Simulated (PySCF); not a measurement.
**C5H9BO2: runs on many settings**

Aim: see how C5H9BO2 (`CB(C)[C@H]1COC1=O`) answers to the choice of functional, basis, grid and SCF options, and what happens with inputs that are wrong on purpose.

Programs: PySCF 2.14.0, with density-fitted response routines of our own. Each step states its level of theory. These are calculated values for one molecule, in the gas phase or a continuum, unless marked as measured. Atoms count from 0, in the outputs and in this text.

### 1 The starting structure

17 atoms, charge 0, multiplicity 1; geometry from: GFN2-xTB.

Bonds of the start (Å): C0–B1 1.57, B1–C2 1.57, B1–C3 1.59, C3–C4 1.54, C4–O5 1.44, O5–C6 1.35, C6–O7 1.19, C6–C3 1.52, C0–H8 1.09, C0–H9 1.09, C0–H10 1.09, C2–H11 1.09, C2–H12 1.09, C2–H13 1.09, C3–H14 1.09, C4–H15 1.09, C4–H16 1.09.

### 2 Indirect couplings: PBE0/pcSseg-1

Job settings and geometry (Å):

```
{"job": {"kind": "j", "xc": "PBE0", "basis": "pcSseg-1", "grid": 1}, "charge": 0, "multiplicity": 1}
C     -1.440374     1.012046    -1.114522
B     -0.709850     0.191410     0.006724
C     -1.435667    -0.904236     0.870493
C      0.839456     0.473605     0.189672
C      1.767217    -0.483854     0.957936
O      2.453404    -0.815054    -0.264528
C      1.686144     0.028838    -0.994020
O      1.723608     0.267801    -2.158437
H     -2.419972     0.625479    -1.382818
H     -0.832248     1.062811    -2.017041
H     -1.582553     2.045356    -0.798099
H     -1.096691    -0.938131     1.904425
H     -1.220810    -1.886311     0.445869
H     -2.517282    -0.798165     0.873638
H      1.026418     1.526083     0.406483
H      2.450560    -0.026420     1.674441
H      1.301642    -1.369229     1.389873
```

Method: PBE0/pcSseg-1 indirect spin-spin coupling, non-relativistic, gas phase.

The run is started by

```
$ OMP_NUM_THREADS=1 python probes_run.py task.json out
```

The driver reads the jobs from task.json and runs them one after another.

What it wrote:

```text
final grid: 63688 points
cycle   1  E = -370.5987750139  dE =  1.223e+00  |g| = 9.576e-01  |ddm| = 3.617e+00
cycle   2  E = -370.2371105417  dE =  3.617e-01  |g| = 1.700e+00  |ddm| = 1.978e+00
cycle   3  E = -370.7624781936  dE = -5.254e-01  |g| = 2.960e-01  |ddm| = 1.465e+00
cycle   4  E = -370.7794218464  dE = -1.694e-02  |g| = 8.736e-02  |ddm| = 2.500e-01
cycle   5  E = -370.7804548054  dE = -1.033e-03  |g| = 3.636e-02  |ddm| = 6.272e-02
cycle   6  E = -370.7807262820  dE = -2.715e-04  |g| = 5.219e-03  |ddm| = 2.814e-02
cycle   7  E = -370.7807315076  dE = -5.226e-06  |g| = 1.635e-03  |ddm| = 4.902e-03
cycle   8  E = -370.7807321223  dE = -6.147e-07  |g| = 3.232e-04  |ddm| = 1.901e-03
cycle   9  E = -370.7807321472  dE = -2.481e-08  |g| = 6.768e-05  |ddm| = 3.957e-04
cycle  10  E = -370.7807321483  dE = -1.136e-09  |g| = 2.514e-05  |ddm| = 1.031e-04
cycle  11  E = -370.7807321485  dE = -1.529e-10  |g| = 7.271e-06  |ddm| = 2.826e-05
converged SCF energy = -370.7807321485

Indirect spin-spin couplings (Hz)
  i      j    bonds     total        FC       PSO       DSO        SD
  0 C    1 B    1     62.038    63.822    -2.285     0.219     0.282
  0 C    2 C    2      3.077     3.350    -0.271    -0.002         -
  0 C    3 C    2      2.786     2.968    -0.229     0.047         -
  0 C    4 C    3      3.527     3.576    -0.005    -0.044         -
  0 C    6 C    3      0.893     0.906    -0.057     0.044         -
  0 C    7 O    4     -0.434    -0.444     0.019    -0.009         -
  0 C    8 H    1    133.072   130.726     1.754     0.591         -
  0 C    9 H    1    130.841   128.516     1.678     0.646         -
  0 C   10 H    1    124.747   122.051     2.080     0.616         -
  0 C   11 H    3      3.996     4.103     0.194    -0.301         -
  0 C   12 H    3     -0.560    -0.471     0.061    -0.151         -
  0 C   13 H    3      2.846     2.938    -0.141     0.048         -
  0 C   14 H    3      0.610     0.624    -0.073     0.059         -
  0 C   16 H    4     -0.303    -0.256     0.129    -0.176         -
  1 B    2 C    1     61.876    63.568    -2.201     0.218     0.291
  1 B    3 C    1     57.630    59.040    -2.053     0.321     0.322
  1 B    4 C    2     -1.840    -1.707    -0.147     0.030    -0.017
  1 B    5 O    3     -0.501    -0.289    -0.355     0.030     0.114
  1 B    6 C    2     -2.940    -3.066     0.081     0.116    -0.071
  1 B    7 O    3     -0.980    -0.434    -0.389     0.007    -0.164
  1 B    8 H    2     -4.519    -3.964    -0.382    -0.214     0.041
  1 B    9 H    2     -3.253    -3.039    -0.230    -0.096     0.111
  1 B   10 H    2     -1.290    -1.418     0.024    -0.124     0.229
  1 B   11 H    2     -3.917    -3.600    -0.226    -0.173     0.082
  1 B   12 H    2     -1.251    -1.498     0.048    -0.066     0.265
  1 B   13 H    2     -4.393    -3.871    -0.374    -0.198     0.050
  1 B   14 H    2     -3.074    -3.024    -0.185    -0.005     0.140
  1 B   15 H    3      1.999     2.102     0.253    -0.360     0.005
  1 B   16 H    3      2.642     2.813    -0.318     0.170    -0.023
  2 C    3 C    2      3.192     3.378    -0.225     0.039         -
  2 C    4 C    3      2.746     2.822    -0.113     0.036         -
  2 C    6 C    3      1.430     1.387     0.037     0.005         -
  2 C    8 H    3      3.181     3.259    -0.128     0.050         -
  2 C    9 H    3      3.199     3.292     0.175    -0.267         -
  2 C   10 H    3     -0.088     0.009     0.106    -0.204         -
  2 C   11 H    1    129.802   127.347     1.843     0.611         -
  2 C   12 H    1    123.580   120.927     2.030     0.623         -
  2 C   13 H    1    134.924   132.649     1.699     0.576         -
  2 C   14 H    3      0.264     0.334     0.152    -0.222         -
  3 C    4 C    1     44.019    43.674     0.081     0.263         -
  3 C    5 O    2     -4.470    -5.473     1.008    -0.006         -
  3 C    6 C    1     48.136    49.027    -1.248     0.357         -
  3 C    7 O    2     -0.990    -2.463     1.435     0.038         -
  3 C    8 H    3      5.632     5.696     0.190    -0.254         -
  3 C    9 H    3      1.296     1.292    -0.199     0.204         -
  3 C   10 H    3     -0.202    -0.199    -0.079     0.076         -
  3 C   11 H    3      1.358     1.401    -0.199     0.156         -
  3 C   12 H    3     -0.651    -0.583    -0.091     0.023         -
  3 C   13 H    3      5.446     5.521     0.165    -0.240         -
  3 C   14 H    1    146.849   144.622     1.083     1.144         -
  3 C   15 H    2     -1.687    -1.661     0.105    -0.131         -
  3 C   16 H    2     -0.473    -0.499     0.122    -0.095         -
  4 C    5 O    1      7.190     9.916    -2.599    -0.127         -
  4 C    6 C    2    -11.196   -11.034    -0.253     0.091         -
  4 C    7 O    3     -0.786    -1.228     0.363     0.079         -
  4 C    8 H    4      1.286     1.346     0.178    -0.239         -
  4 C   10 H    4     -0.329    -0.280     0.141    -0.190         -
  4 C   11 H    4      0.300     0.236    -0.212     0.276         -
  4 C   13 H    4      0.943     0.985     0.175    -0.216         -
  4 C   14 H    2     -2.999    -2.990     0.063    -0.072         -
  4 C   15 H    1    164.101   163.131    -0.002     0.972         -
  4 C   16 H    1    164.412   163.461    -0.066     1.017         -
  5 O    6 C    1     16.703     9.321     7.554    -0.172         -
  5 O   14 H    3     -0.185    -0.422     0.017     0.220         -
  5 O   15 H    2     -5.394    -4.894    -0.593     0.093         -
  5 O   16 H    2     -5.902    -5.456    -0.523     0.077         -
  6 C    7 O    1      2.480    -9.378    11.975    -0.117         -
  6 C    8 H    4     -0.269    -0.229     0.085    -0.125         -
  6 C   10 H    4      1.295     1.351    -0.017    -0.039         -
  6 C   11 H    4      0.379     0.367     0.108    -0.097         -
  6 C   12 H    4      1.417     1.361    -0.060     0.116         -
  6 C   13 H    4     -0.402    -0.393     0.164    -0.174         -
  6 C   14 H    2     -9.304    -9.527     0.008     0.215         -
  6 C   15 H    3      3.001     3.244     0.054    -0.297         -
  6 C   16 H    3      3.400     3.640     0.058    -0.298         -
  7 O    9 H    5      0.164     0.112     0.283    -0.232         -
  7 O   14 H    3     -1.552    -1.593    -0.092     0.134         -
  7 O   15 H    4     -0.381    -0.713     0.060     0.272         -
  7 O   16 H    4     -0.477    -0.802     0.052     0.272         -
  8 H    9 H    2    -12.053   -11.983     2.487    -2.557         -
  8 H   10 H    2    -15.485   -15.448     2.528    -2.565         -
  8 H   11 H    4      0.283     0.498     1.027    -1.242         -
  8 H   12 H    4     -0.383    -0.314     0.166    -0.235         -
  8 H   15 H    5     -0.155     0.032     0.945    -1.132         -
  8 H   16 H    5     -0.217    -0.078     0.590    -0.729         -
  9 H   10 H    2    -18.886   -18.905     2.290    -2.271         -
  9 H   11 H    4     -1.472    -1.208     1.198    -1.462         -
  9 H   12 H    4      2.784     2.938     0.519    -0.673         -
  9 H   13 H    4      0.584     0.787     0.974    -1.177         -
  9 H   14 H    4      0.867     0.850    -0.123     0.141         -
  9 H   16 H    5     -0.168    -0.008     0.675    -0.835         -
 10 H   11 H    4      2.536     2.731     0.738    -0.933         -
 10 H   12 H    4      1.523     1.786     1.206    -1.469         -
 10 H   13 H    4     -0.425    -0.324     0.326    -0.427         -
 10 H   14 H    4      1.464     1.316    -0.760     0.908         -
 10 H   16 H    5     -0.168    -0.006     0.734    -0.896         -
 11 H   12 H    2    -17.675   -17.683     2.385    -2.377         -
 11 H   13 H    2    -11.474   -11.393     2.572    -2.653         -
 11 H   14 H    4      0.233     0.316     0.389    -0.471         -
 11 H   16 H    5      0.235    -0.139    -1.798     2.172         -
 12 H   13 H    2    -16.351   -16.312     2.460    -2.499         -
 12 H   14 H    4      0.870     1.105     1.209    -1.444         -
 12 H   15 H    5     -0.155    -0.015     0.789    -0.929         -
 12 H   16 H    5      0.188    -0.069    -1.350     1.607         -
 13 H   14 H    4      0.567     0.765     0.930    -1.127         -
 13 H   15 H    5     -0.191    -0.015     0.956    -1.132         -
 13 H   16 H    5     -0.151    -0.067     0.673    -0.757         -
 14 H   15 H    3      3.859     3.814    -0.256     0.302         -
 14 H   16 H    3      3.101     3.429     1.918    -2.247         -
 15 H   16 H    2     -7.140    -7.030     2.151    -2.260         -
```

Run time: 33 s. Hardware: 1 thread of Arm Neoverse V1, shared host; peak memory 0.82 GiB.

This basis has no tight s functions, so the Fermi-contact terms are rough.

A choice of the couplings up to four bonds, sorted by the number of bonds, with means over like pairs; isotopes 11B, 13C, 1H, 17O:

```tsv
pair	bonds	J (Hz)	Fermi contact (Hz)	dihedral (°)
C4–H16	1	164.4	163.5	–
C4–H15	1	164.1	163.1	–
C3–H14	1	146.8	144.6	–
C0–H8	1	129.5	127.0	–
C0–B1	1	62.0	63.7	–
B1–C3	1	57.6	59.0	–
C3–C6	1	48.1	49.0	–
C3–C4	1	44.0	43.7	–
O5–C6	1	16.7	9.3	–
H8–H9	2	-15.3	-15.3	–
C4–C6	2	-11.2	-11.0	–
C6–H14	2	-9.3	-9.5	–
H15–H16	2	-7.1	-7.0	–
O5–H16	2	-5.9	-5.5	–
O5–H15	2	-5.4	-4.9	–
C3–O5	2	-4.5	-5.5	–
B1–H8	2	-3.1	-2.9	–
C0–C2	2	3.1	3.4	–
H14–H15	3	3.9	3.8	4
C6–H16	3	3.4	3.6	–
C0–C4	3	3.1	3.2	–
H14–H16	3	3.1	3.4	137
C6–H15	3	3.0	3.2	–
B1–H16	3	2.6	2.8	-1
C3–H8	3	2.1	2.2	–
C0–H11	3	2.1	2.2	–
B1–H15	3	2.0	2.1	-134
```

Means hide unlike values in this fixed geometry: C3–H8 from -0.7 to 5.6 Hz; C0–H11 from -0.6 to 4.0 Hz. They hold only if the pairs exchange fast.

The spin-dipole term was solved for some atoms only; pairs without it lack that part.

The response was solved for the nuclei of B, C, H alone, so couplings that need other nuclei can be missing.

Quadrupole couplings from the field gradients of the same density:

```tsv
atom	isotope	eQq/h (MHz)	η
O5	17O	-9.368	0.54
O7	17O	8.283	0.16
B1	11B	5.567	0.13
```

### 3 J couplings: PBE0/pcSseg-0 in chloroform

Settings changed since step 2:

```diff
@@ -1,2 +1,2 @@
-{"job": {"kind": "j", "xc": "PBE0", "basis": "pcSseg-1", "grid": 1}, "charge": 0, "multiplicity": 1}
+{"job": {"kind": "j", "xc": "PBE0", "basis": "pcSseg-0", "solvent": "chloroform", "scf": {"damp": 0.1}}, "charge": 0, "multiplicity": 1}
 C     -1.440374     1.012046    -1.114522
```

Level: PBE0/pcSseg-0 indirect spin-spin coupling, non-relativistic, IEF-PCM chloroform.

What it wrote:

```text
damping 0.10 in the first 6 cycles
final grid: 138016 points
cycle   1  E = -369.7932829458  dE =  1.198e+00  |g| = 8.874e-01  |ddm| = 4.140e+00
cycle   2  E = -369.6261298302  dE =  1.672e-01  |g| = 1.327e+00  |ddm| = 2.326e+00
cycle   3  E = -369.4201440586  dE =  2.060e-01  |g| = 1.707e+00  |ddm| = 2.826e+00
cycle   4  E = -368.2965672501  dE =  1.124e+00  |g| = 2.776e+00  |ddm| = 5.141e+00
cycle   5  E = -367.8878750143  dE =  4.087e-01  |g| = 3.294e+00  |ddm| = 6.112e+00
cycle   6  E = -359.3605052667  dE =  8.527e+00  |g| = 4.761e+00  |ddm| = 1.121e+01
cycle   7  E = -329.5229407830  dE =  2.984e+01  |g| = 8.716e+00  |ddm| = 3.227e+01
cycle   8  E = -368.1185010828  dE = -3.860e+01  |g| = 3.097e+00  |ddm| = 3.060e+01
cycle   9  E = -369.5065882682  dE = -1.388e+00  |g| = 1.453e+00  |ddm| = 2.986e+00
cycle  10  E = -369.8338529144  dE = -3.273e-01  |g| = 7.989e-01  |ddm| = 1.794e+00
cycle  11  E = -369.9329893882  dE = -9.914e-02  |g| = 3.719e-01  |ddm| = 8.095e-01
cycle  12  E = -369.9581883407  dE = -2.520e-02  |g| = 5.763e-02  |ddm| = 3.374e-01
cycle  13  E = -369.9586413728  dE = -4.530e-04  |g| = 3.188e-02  |ddm| = 8.316e-02
cycle  14  E = -369.9588572172  dE = -2.158e-04  |g| = 3.918e-03  |ddm| = 4.025e-02
cycle  15  E = -369.9588600227  dE = -2.805e-06  |g| = 9.794e-04  |ddm| = 4.671e-03
cycle  16  E = -369.9588602316  dE = -2.089e-07  |g| = 2.987e-04  |ddm| = 1.483e-03
cycle  17  E = -369.9588602535  dE = -2.195e-08  |g| = 5.261e-05  |ddm| = 4.351e-04
cycle  18  E = -369.9588602542  dE = -6.229e-10  |g| = 2.576e-05  |ddm| = 9.670e-05
converged SCF energy = -369.9588602542

Indirect spin-spin couplings (Hz)
  i      j    bonds     total        FC       PSO       DSO        SD
  0 C    1 B    1     93.081    94.764    -2.115     0.223     0.209
  0 C    2 C    2      5.192     5.428    -0.234    -0.002         -
  0 C    3 C    2      3.397     3.535    -0.183     0.045         -
  0 C    4 C    3      6.367     6.425    -0.014    -0.044         -
  0 C    6 C    3      2.067     2.054    -0.030     0.043         -
  0 C    7 O    4     -0.675    -0.691     0.026    -0.010         -
  0 C    8 H    1    130.467   127.876     1.892     0.699         -
  0 C    9 H    1    122.037   119.369     1.906     0.763         -
  0 C   10 H    1    117.641   114.798     2.119     0.724         -
  0 C   11 H    3      4.829     5.025     0.096    -0.293         -
  0 C   12 H    3     -0.665    -0.552     0.030    -0.144         -
  0 C   13 H    3      4.145     4.176    -0.082     0.051         -
  0 C   14 H    3      1.087     1.051    -0.027     0.062         -
  0 C   16 H    4     -0.424    -0.337     0.086    -0.173         -
  1 B    2 C    1     92.963    94.634    -2.093     0.221     0.201
  1 B    3 C    1     83.127    84.398    -1.800     0.316     0.213
  1 B    4 C    2     -4.230    -4.109    -0.135     0.030    -0.016
  1 B    5 O    3     -0.563    -0.368    -0.332     0.026     0.110
  1 B    6 C    2     -5.385    -5.572     0.145     0.113    -0.070
  1 B    7 O    3     -1.647    -1.125    -0.382     0.004    -0.144
  1 B    8 H    2     -8.316    -7.656    -0.527    -0.183     0.050
  1 B    9 H    2     -6.979    -6.655    -0.361    -0.064     0.101
  1 B   10 H    2     -4.308    -4.278    -0.128    -0.091     0.189
  1 B   11 H    2     -7.704    -7.272    -0.373    -0.144     0.085
  1 B   12 H    2     -4.022    -4.108    -0.093    -0.035     0.214
  1 B   13 H    2     -7.998    -7.368    -0.519    -0.167     0.056
  1 B   14 H    2     -6.885    -6.785    -0.237     0.015     0.122
  1 B   15 H    3      1.824     2.088     0.079    -0.349     0.006
  1 B   16 H    3      3.066     3.175    -0.256     0.173    -0.026
  2 C    3 C    2      4.791     4.941    -0.187     0.037         -
  2 C    4 C    3      5.652     5.718    -0.101     0.035         -
  2 C    5 O    4     -0.208    -0.216    -0.005     0.013         -
  2 C    6 C    3      2.739     2.688     0.046     0.004         -
  2 C    8 H    3      4.603     4.630    -0.079     0.053         -
  2 C    9 H    3      3.787     3.962     0.084    -0.259         -
  2 C   10 H    3     -0.141     0.003     0.053    -0.196         -
  2 C   11 H    1    124.807   122.144     1.947     0.717         -
  2 C   12 H    1    116.146   113.318     2.094     0.734         -
  2 C   13 H    1    130.236   127.698     1.855     0.683         -
  2 C   14 H    3      0.369     0.488     0.097    -0.215         -
  2 C   16 H    4      0.151    -0.063    -0.097     0.310         -
  3 C    4 C    1     62.713    62.146     0.295     0.272         -
  3 C    5 O    2     -8.179    -9.501     1.339    -0.017         -
  3 C    6 C    1     63.839    64.802    -1.323     0.360         -
  3 C    7 O    2     -2.980    -4.793     1.782     0.031         -
  3 C    8 H    3      6.584     6.739     0.093    -0.248         -
  3 C    9 H    3      2.065     1.962    -0.103     0.205         -
  3 C   10 H    3     -0.133    -0.172    -0.038     0.078         -
  3 C   11 H    3      2.228     2.176    -0.103     0.156         -
  3 C   12 H    3     -0.600    -0.553    -0.073     0.025         -
  3 C   13 H    3      6.756     6.907     0.085    -0.235         -
  3 C   14 H    1    139.476   136.863     1.385     1.228         -
  3 C   15 H    2     -4.477    -4.439     0.065    -0.103         -
  3 C   16 H    2     -3.452    -3.482     0.101    -0.071         -
  4 C    5 O    1     17.631    21.004    -3.228    -0.145         -
  4 C    6 C    2    -19.445   -19.341    -0.201     0.098         -
  4 C    7 O    3     -1.639    -2.166     0.454     0.073         -
  4 C    8 H    4      1.252     1.389     0.096    -0.233         -
  4 C    9 H    4     -0.194    -0.090     0.084    -0.188         -
  4 C   10 H    4     -0.421    -0.321     0.084    -0.185         -
  4 C   11 H    4      0.521     0.329    -0.081     0.273         -
  4 C   13 H    4      1.135     1.255     0.090    -0.210         -
  4 C   14 H    2     -6.292    -6.310     0.068    -0.050         -
  4 C   15 H    1    170.089   168.828     0.213     1.048         -
  4 C   16 H    1    168.217   166.938     0.190     1.088         -
  5 O    6 C    1     36.260    28.094     8.358    -0.192         -
  5 O   14 H    3      0.050    -0.400     0.256     0.194         -
  5 O   15 H    2     -5.949    -5.383    -0.632     0.066         -
  5 O   16 H    2     -6.379    -5.864    -0.565     0.050         -
  6 C    7 O    1     31.846    18.026    13.972    -0.152         -
  6 C    8 H    4     -0.343    -0.257     0.034    -0.121         -
  6 C    9 H    4      0.489     0.443    -0.301     0.348         -
  6 C   10 H    4      1.632     1.694    -0.026    -0.035         -
  6 C   11 H    4      0.330     0.351     0.075    -0.095         -
  6 C   12 H    4      2.035     1.931    -0.010     0.113         -
  6 C   13 H    4     -0.659    -0.585     0.097    -0.171         -
  6 C   14 H    2    -14.108   -14.379     0.048     0.223         -
  6 C   15 H    3      4.166     4.567    -0.119    -0.281         -
  6 C   16 H    3      4.669     5.081    -0.130    -0.282         -
  7 O   14 H    3     -1.931    -2.185     0.139     0.116         -
  7 O   15 H    4     -0.512    -0.999     0.229     0.258         -
  7 O   16 H    4     -0.606    -1.098     0.234     0.258         -
  8 H    9 H    2    -12.028   -10.742     1.005    -2.291         -
  8 H   10 H    2    -14.882   -13.665     1.092    -2.308         -
  8 H   11 H    4     -0.332     0.395     0.469    -1.197         -
  8 H   12 H    4     -0.426    -0.256     0.032    -0.202         -
  8 H   13 H    4      0.409    -0.196    -0.546     1.152         -
  8 H   14 H    4     -0.389     0.330     0.540    -1.260         -
  8 H   15 H    5     -0.616     0.002     0.485    -1.104         -
  8 H   16 H    5     -0.447    -0.051     0.315    -0.711         -
  9 H   10 H    2    -17.009   -16.053     1.041    -1.997         -
  9 H   11 H    4     -1.781    -0.933     0.567    -1.415         -
  9 H   12 H    4      1.905     2.331     0.208    -0.634         -
  9 H   14 H    4      0.674     0.581    -0.080     0.173         -
  9 H   15 H    5     -0.485     0.077     0.458    -1.021         -
  9 H   16 H    5     -0.466     0.001     0.346    -0.813         -
 10 H   11 H    4      1.588     2.155     0.326    -0.893         -
 10 H   12 H    4      0.845     1.697     0.564    -1.417         -
 10 H   13 H    4     -0.508    -0.236     0.119    -0.391         -
 10 H   14 H    4      1.691     1.192    -0.421     0.921         -
 10 H   15 H    5     -0.365     0.014     0.320    -0.700         -
 10 H   16 H    5     -0.486     0.000     0.385    -0.871         -
 11 H   12 H    2    -16.454   -15.405     1.064    -2.114         -
 11 H   13 H    2    -11.766   -10.416     1.049    -2.398         -
 11 H   16 H    5      1.109    -0.110    -0.918     2.137         -
 12 H   13 H    2    -15.462   -14.284     1.059    -2.238         -
 12 H   14 H    4      0.337     1.116     0.618    -1.397         -
 12 H   15 H    5     -0.498    -0.000     0.395    -0.892         -
 12 H   16 H    5      0.847    -0.030    -0.708     1.585         -
 13 H   15 H    5     -0.618     0.003     0.474    -1.095         -
 13 H   16 H    5     -0.480    -0.069     0.320    -0.730         -
 14 H   15 H    3      4.015     3.860    -0.207     0.362         -
 14 H   16 H    3      1.219     2.524     0.850    -2.155         -
 15 H   16 H    2    -10.162    -9.157     1.010    -2.015         -
```

Wall time 17 s (1 thread of Arm Neoverse V1, shared host); peak memory 0.71 GiB.

This basis has no tight s functions, so the Fermi-contact terms are rough.

Key values: J(C4,H15) 170.1 Hz, J(C4,H16) 168.2 Hz, J(C3,H14) 139.5 Hz (means over like pairs).

(Part 1 of 3 ends here.)
